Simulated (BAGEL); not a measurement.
**CH4N2OSi+ (SMILES N#C[SiH]([NH2+])O) at UHF/6-31G(d) (density fitting with qzvpp-jkfit, spherical functions)**

Aim: the energy change on altering one bond length of CH4N2OSi+ at UHF/6-31G* (density fitting with qzvpp-jkfit, spherical functions), from 2 runs. 

Program for the calculation: BAGEL 1.2.2.

4 further runs of the same task are left out: 3 that didn't finish, 1 set aside as unsound or not needed.

**1. The system as given**

CH4N2OSi+: 9 atoms, total charge +1, spin state doublet. SMILES: `N#C[SiH]([NH2+])O`. Geometry: relaxed at GFN2-xTB. This is one conformer, not always the lowest.

Bond lengths: N1–C2 1.132 Å, C2–Si3 1.931 Å, Si3–N4 1.710 Å, Si3–O5 1.574 Å, Si3–H6 1.462 Å, N4–H7 1.011 Å, N4–H8 1.012 Å, O5–H9 0.956 Å. Some angles: N1–C2–Si3 178.5°, C2–Si3–N4 101.7°, C2–Si3–O5 103.3°, N4–Si3–O5 119.1°, C2–Si3–H6 101.6°, N4–Si3–H6 113.0°, O5–Si3–H6 114.8°, Si3–N4–H7 123.8°, Si3–N4–H8 125.1°, Si3–O5–H9 142.1°.

**2. A single-point energy at UHF/6-31G(d) (density fitting with qzvpp-jkfit, spherical functions)**

Contents of input.json:

```json
{ "bagel": [

{
  "title": "molecule",
  "basis": "6-31gs.json",
  "df_basis": "qzvpp-jkfit",
  "angstrom": true,
  "geometry": [
    { "atom": "N", "xyz": [       2.444090,      -0.683670,       1.342930 ] },
    { "atom": "C", "xyz": [       1.562720,      -0.247900,       0.782400 ] },
    { "atom": "Si", "xyz": [       0.035400,       0.504100,      -0.129650 ] },
    { "atom": "N", "xyz": [      -0.605100,      -0.868720,      -0.921920 ] },
    { "atom": "O", "xyz": [      -0.789340,       1.168750,       1.035220 ] },
    { "atom": "H", "xyz": [       0.673760,       1.447420,      -1.045590 ] },
    { "atom": "H", "xyz": [      -0.118680,      -1.377350,      -1.648240 ] },
    { "atom": "H", "xyz": [      -1.518310,      -1.268530,      -0.746060 ] },
    { "atom": "H", "xyz": [      -1.684540,       1.325910,       1.330900 ] }
  ]
},

{
  "title": "uhf",
  "charge": 1,
  "nopen": 1
},

{
  "title": "print",
  "file": "orbitals.molden",
  "orbitals": true
}

]}
```

The basis set 6-31G* is read from a file made from the Basis Set Exchange's data (not shown).

The run is started by

```sh
$ BAGEL_NUM_THREADS=1 BAGEL input.json > input.out
```

The log of the run:

```text
* using 1 threads per process

  ===============================================================
  ===============================================================

  *** Geometry ***

  { "atom" : "N", "xyz" : [      4.618661,     -1.291949,      2.537770 ] },
  { "atom" : "C", "xyz" : [      2.953113,     -0.468463,      1.478522 ] },
  { "atom" : "Si", "xyz" : [      0.066896,      0.952611,     -0.245003 ] },
  { "atom" : "N", "xyz" : [     -1.143473,     -1.641643,     -1.742176 ] },
  { "atom" : "O", "xyz" : [     -1.491636,      2.208617,      1.956282 ] },
  { "atom" : "H", "xyz" : [      1.273222,      2.735227,     -1.975879 ] },
  { "atom" : "H", "xyz" : [     -0.224273,     -2.602814,     -3.114722 ] },
  { "atom" : "H", "xyz" : [     -2.869190,     -2.397174,     -1.409849 ] },
  { "atom" : "H", "xyz" : [     -3.183319,      2.505607,      2.515037 ] },

  Number of auxiliary basis functions:      506

  Since a DF basis is specified, we compute 2- and 3-index integrals:
    o Being stored without compression. Storage requirement is 0.027 GB

  Number of basis functions:       82
  Number of electrons      :       46

    * METHOD: MOLECULE                             0.23

  *** Open-shell HF ***

  === Nuclear Repulsion ===
   211.1172630590

      * DIIS with orbital gradients will be used.

  === UHF iteration (6-31gs.json) ===
      0       -512.16070458          0.05351132           0.11
      1       -512.29646297          0.04857251           0.11
      2       -512.34229517          0.04647070           0.11
      3       -512.56955961          0.00454551           0.11
      4       -512.58471405          0.00349351           0.11
      5       -512.59514829          0.00173341           0.13
      6       -512.59913527          0.00072989           0.13
      7       -512.59981650          0.00032250           0.13
      8       -512.59999832          0.00015524           0.12
      9       -512.60004516          0.00006693           0.11
     10       -512.60006471          0.00003893           0.11
     11       -512.60007121          0.00002101           0.12
     12       -512.60007331          0.00001056           0.12
     13       -512.60007376          0.00000410           0.12
     14       -512.60007396          0.00000203           0.12
     15       -512.60007406          0.00000133           0.12
     16       -512.60007415          0.00000081           0.11
     17       -512.60007422          0.00000052           0.11
     18       -512.60007425          0.00000046           0.11
     19       -512.60007428          0.00000042           0.11
     20       -512.60007432          0.00000038           0.11
     21       -512.60007441          0.00000025           0.12
     22       -512.60007446          0.00000016           0.11
     23       -512.60007448          0.00000012           0.11
     24       -512.60007449          0.00000010           0.11
     25       -512.60007450          0.00000008           0.11
     26       -512.60007451          0.00000007           0.11
     27       -512.60007451          0.00000007           0.11
     28       -512.60007451          0.00000006           0.11
     29       -512.60007452          0.00000005           0.11
     30       -512.60007452          0.00000005           0.12
     31       -512.60007452          0.00000005           0.11
     32       -512.60007452          0.00000004           0.11
     33       -512.60007452          0.00000003           0.11
     34       -512.60007452          0.00000002           0.11
     35       -512.60007452          0.00000001           0.11
     36       -512.60007452          0.00000001           0.11
    * SCF iteration converged.

    * S^2 (UHF) is 0.7608

    * Permanent dipole moment:
           (    3.323249,     0.893370,     2.600956) a.u.

    * METHOD: UHF                                  4.43

    * METHOD: PRINT                                0.01

  ===============================================================
```

It took 5.1 s on 1 thread of Arm Neoverse V2, shared host; peak memory 0.12 GiB.

**3. The distorted shape at the same level**

Contents of input.json:

```json
{ "bagel" : [

{
  "title" : "molecule",
  "basis" : "6-31gs.json",
  "df_basis" : "qzvpp-jkfit",
  "angstrom" : true,
  "geometry" : [
    { "atom" : "N", "xyz" : [    2.673162,   -0.796457,    1.479722 ] },
    { "atom" : "C", "xyz" : [    1.791792,   -0.360687,    0.919192 ] },
    { "atom" : "Si", "xyz" : [    0.035400,    0.504100,   -0.129650 ] },
    { "atom" : "N", "xyz" : [   -0.605100,   -0.868720,   -0.921920 ] },
    { "atom" : "O", "xyz" : [   -0.789340,    1.168750,    1.035220 ] },
    { "atom" : "H", "xyz" : [    0.673760,    1.447420,   -1.045590 ] },
    { "atom" : "H", "xyz" : [   -0.118680,   -1.377350,   -1.648240 ] },
    { "atom" : "H", "xyz" : [   -1.518310,   -1.268530,   -0.746060 ] },
    { "atom" : "H", "xyz" : [   -1.684540,    1.325910,    1.330900 ] }
  ]
},
{ "title" : "uhf", "charge" : 1, "nopen" : 1 },
{ "title" : "print", "file" : "orbitals.molden", "orbitals" : true }

]}
```

The basis set 6-31G* is read from a file made from the Basis Set Exchange's data (not shown).

The run is started by

```sh
$ BAGEL_NUM_THREADS=1 BAGEL input.json > input.out
```

The log of the run:

```text
* using 1 threads per process

  ===============================================================
  ===============================================================

  *** Geometry ***

  { "atom" : "N", "xyz" : [      5.051544,     -1.505086,      2.796269 ] },
  { "atom" : "C", "xyz" : [      3.385996,     -0.681600,      1.737021 ] },
  { "atom" : "Si", "xyz" : [      0.066896,      0.952611,     -0.245003 ] },
  { "atom" : "N", "xyz" : [     -1.143473,     -1.641643,     -1.742176 ] },
  { "atom" : "O", "xyz" : [     -1.491636,      2.208617,      1.956282 ] },
  { "atom" : "H", "xyz" : [      1.273222,      2.735227,     -1.975879 ] },
  { "atom" : "H", "xyz" : [     -0.224273,     -2.602814,     -3.114722 ] },
  { "atom" : "H", "xyz" : [     -2.869190,     -2.397174,     -1.409849 ] },
  { "atom" : "H", "xyz" : [     -3.183319,      2.505607,      2.515037 ] },

  Number of auxiliary basis functions:      506

  Since a DF basis is specified, we compute 2- and 3-index integrals:
    o Being stored without compression. Storage requirement is 0.027 GB

  Number of basis functions:       82
  Number of electrons      :       46

    * METHOD: MOLECULE                             0.24

  *** Open-shell HF ***

  === Nuclear Repulsion ===
   203.8499795262

      * DIIS with orbital gradients will be used.

  === UHF iteration (6-31gs.json) ===
      0       -512.12986122          0.05352585           0.14
      1       -512.23842868          0.05098538           0.14
      2       -512.23970196          0.05191429           0.14
      3       -512.52106118          0.00383435           0.14
      4       -512.52943618          0.00360516           0.14
      5       -512.53643439          0.00295851           0.13
      6       -512.54445138          0.00286545           0.13
      7       -512.55430775          0.00228611           0.14
      8       -512.56411116          0.00110283           0.14
      9       -512.56511735          0.00070900           0.14
     10       -512.56523828          0.00026923           0.14
     11       -512.56525712          0.00057733           0.14
     12       -512.56540457          0.00005529           0.14
     13       -512.56541674          0.00002550           0.14
     14       -512.56542585          0.00001415           0.14
     15       -512.56543121          0.00000726           0.14
     16       -512.56543267          0.00000259           0.14
     17       -512.56543297          0.00000172           0.14
     18       -512.56543317          0.00000149           0.14
     19       -512.56543341          0.00000123           0.14
     20       -512.56543370          0.00000100           0.14
     21       -512.56543396          0.00000077           0.15
     22       -512.56543417          0.00000066           0.15
     23       -512.56543437          0.00000055           0.15
     24       -512.56543472          0.00000038           0.15
     25       -512.56543491          0.00000021           0.14
     26       -512.56543495          0.00000016           0.14
     27       -512.56543495          0.00000014           0.14
     28       -512.56543495          0.00000011           0.14
     29       -512.56543495          0.00000008           0.14
     30       -512.56543495          0.00000006           0.14
     31       -512.56543495          0.00000005           0.14
     32       -512.56543496          0.00000004           0.14
     33       -512.56543496          0.00000004           0.13
     34       -512.56543496          0.00000003           0.14
     35       -512.56543496          0.00000003           0.14
     36       -512.56543496          0.00000003           0.14
     37       -512.56543496          0.00000002           0.14
     38       -512.56543496          0.00000001           0.14
    * SCF iteration converged.

    * S^2 (UHF) is 0.7705

    * Permanent dipole moment:
           (    3.774163,     0.647985,     2.879260) a.u.

    * METHOD: UHF                                  5.68

    * METHOD: PRINT                                0.01

  ===============================================================
```

Run time: 6.3 s. Hardware: 1 thread of Arm Neoverse V2, shared host; peak memory 0.12 GiB.

**4. Outcome**

At UHF/6-31G* (density fitting with qzvpp-jkfit, spherical functions):

```
                                                          quantity          value
                                         first shape: total energy  -512.60007 Eh
                                                 first shape: ⟨S²⟩          0.761
                                     distorted shape: total energy  -512.56543 Eh
                                             distorted shape: ⟨S²⟩          0.770
energy change with the C2–Si3 bond stretched from 1.931 to 2.221 Å       0.943 eV
```

In words: With the C2–Si3 bond stretched from 1.931 to 2.221 Å the energy rises by 0.94 eV (90.9 kJ/mol). The first shape isn't relaxed at this level, so the change isn't measured from a minimum.
